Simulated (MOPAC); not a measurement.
# C2H6BN (SMILES B1CCN1), step by step, part 3 of 3

MOPAC 23.2.5. The steps go on from the part before.

### Step 7. The triplet: a structure relaxation at PM6-DH+ (run 6)

Input file c2h6bn.mop:

```
PM6-DH+ EF GNORM=0.05 CHARGE=0 TRIPLET UHF CYCLES=200 AUX(PRECISION=6) T=10M THREADS=1
C2H6BN, PM6-DH+

B -0.215465 1 0.721801 1 -0.952435 1
C 0.155725 1 0.806858 1 0.619254 1
C 0.141295 1 -0.738012 1 0.529318 1
N -0.201508 1 -0.681731 1 -0.921104 1
H -0.418152 1 1.515537 1 -1.796070 1
H -0.605039 1 1.247029 1 1.261630 1
H 1.120088 1 1.254641 1 0.853200 1
H -0.629621 1 -1.231584 1 1.146682 1
H 1.110988 1 -1.223963 1 0.735607 1
H -0.339403 1 -1.456289 1 -1.519997 1
```

On the command line:

```console
mopac c2h6bn.mop
```

c2h6bn.out (excerpt; [...] marks lines left out):

```text
MOPAC v23.2.5
PM6-DH+ CALCULATION RESULTS
[...]
 *  GNORM      - EXIT WHEN GRADIENT NORM DROPS BELOW 0.050
[...]
           Empirical Formula: C2 H6 N B  =    10 atoms
      MOLECULAR POINT GROUP   :   Cs
[...]
 CYCLE:     1 TIME:   0.004 TIME LEFT: 10.00M  GRAD.:   154.095 HEAT:  91.64875
[...]
 CYCLE:    76 TIME:   0.000 TIME LEFT: 10.00M  GRAD.:     0.049 HEAT:  64.02886
[...]
     SCF FIELD WAS ACHIEVED
[...]
          FINAL HEAT OF FORMATION =         64.02886 KCAL/MOL =     267.89674 KJ/MOL
          COSMO AREA              =        100.67 SQUARE ANGSTROMS
          COSMO VOLUME            =         85.37 CUBIC ANGSTROMS
          GRADIENT NORM           =          0.04934          =       0.01560 PER ATOM
          IONIZATION POTENTIAL    =          6.881999 EV
          ALPHA SOMO LUMO (EV)    =         -6.882  1.361
          BETA  SOMO LUMO (EV)    =        -10.522 -1.391
          NO. OF ALPHA ELECTRONS  =         12
          NO. OF BETA  ELECTRONS  =         10
          MOLECULAR WEIGHT        =         54.8861         POINT GROUP:  C1
[...]
                    (S**2)  =    2.006731
[...]
 * JOB ENDED NORMALLY *
[...]
```

It took 0.12 s on 1 thread of Intel Xeon 6975P-C (Granite Rapids), shared host.

The path in brief:

```tsv
step	energy from the first frame kept (eV)	largest force (eV/Å)
0	0.0000	4.5677
4	-0.3337	1.1293
8	-0.3759	0.1229
12	-0.5568	1.6576
16	-0.6614	0.8778
20	-0.7152	0.9183
24	-0.8085	0.8691
28	-0.9593	0.9155
32	-1.0132	0.4812
36	-1.0498	0.2877
40	-1.0587	0.1166
44	-1.0609	0.0273
48	-1.0619	0.0607
52	-1.0810	0.2551
56	-1.1145	0.4506
60	-1.1582	0.4331
64	-1.1928	0.2533
68	-1.1976	0.0206
72	-1.1977	0.0038
75	-1.1977	0.0011
```

After the run. Bond lengths: B1–C2 1.682 Å, C2–C3 1.528 Å, B1–N4 1.517 Å, C3–N4 1.478 Å, B1–H5 1.186 Å, C2–H6 1.087 Å, C2–H7 1.089 Å, C3–H8 1.105 Å, C3–H9 1.110 Å, N4–H10 1.004 Å. Some angles: B1–C2–C3 87.7°, C2–B1–N4 82.0°, C2–C3–N4 88.8°, B1–N4–C3 96.0°, B1–C2–H6 113.0°, B1–C2–H7 108.5°, C3–C2–H6 116.6°, C3–C2–H7 116.7°, C2–B1–H5 116.9°, N4–B1–H5 122.6°.

### Step 8. What came out

What follows sums up all 3 parts.

| quantity | value |
| --- | --- |
| run 1, PM6-DH+: dipole moment | 1.60 D |
| run 1, PM6-DH+: HOMO energy | -10.01 eV |
| run 1, PM6-DH+: LUMO energy | 1.48 eV |
| run 1, PM6-DH+: HOMO–LUMO gap | 11.48 eV |
| run 1, PM6-DH+: heat of formation | -5.2 kcal/mol |
| run 2, PM6-DH+: lowest harmonic wavenumber | 271 cm⁻¹ |
| run 2, PM6-DH+: highest harmonic wavenumber | 2959 cm⁻¹ |
| run 2, PM6-DH+: zero-point energy | 205.7 kJ/mol |
| run 4, INDO/S(20 orbitals): dipole moment | 1.58 D |
| run 4, INDO/S(20 orbitals): HOMO energy | -10.21 eV |
| run 4, INDO/S(20 orbitals): LUMO energy | 1.32 eV |
| run 4, INDO/S(20 orbitals): HOMO–LUMO gap | 11.52 eV |
| run 4, INDO/S(20 orbitals): lowest excitation energy within this active space | 6.63 eV |
| triplet, run 5: total energy | -20.48885 Eh |
| triplet, run 5: dipole moment | 0.98 D |
| triplet, run 5: HOMO energy (over α and β) | -5.52 eV |
| triplet, run 5: LUMO energy (over α and β) | -1.91 eV |
| triplet, run 5: dispersion energy | -0.86 kJ/mol |
| triplet, run 5: heat of formation | 91.6 kcal/mol |
| triplet, run 5: ⟨S²⟩ | 2.008 |
| triplet, run 6: dipole moment | 4.10 D |
| triplet, run 6: HOMO energy (over α and β) | -6.88 eV |
| triplet, run 6: LUMO energy (over α and β) | -1.39 eV |
| triplet, run 6: heat of formation | 64.0 kcal/mol |
| triplet, run 6: ⟨S²⟩ | 2.007 |
| vertical energy of the triplet above the singlet | 4.198 eV |
| adiabatic energy of the triplet above the singlet (no zero-point term) | 3.001 eV |

At this shape the triplet lies 4.20 eV (405 kJ/mol) above the singlet. The adiabatic energy of the triplet above the singlet (no zero-point term) is 3.00 eV (69 kcal/mol). The optimisation (run 1, PM6-DH+) took 31 steps and changed the energy by -0.483 eV. All 24 modes (run 2, PM6-DH+) are real, so the shape is a minimum at this level. The brightest of the 7 transitions from the ground state lies at 6.77 eV (183 nm, f = 0.179); the lowest, at 6.63 eV, has f = 0.006. The optimisation (triplet, run 6) took 75 steps and changed the energy by -1.198 eV.
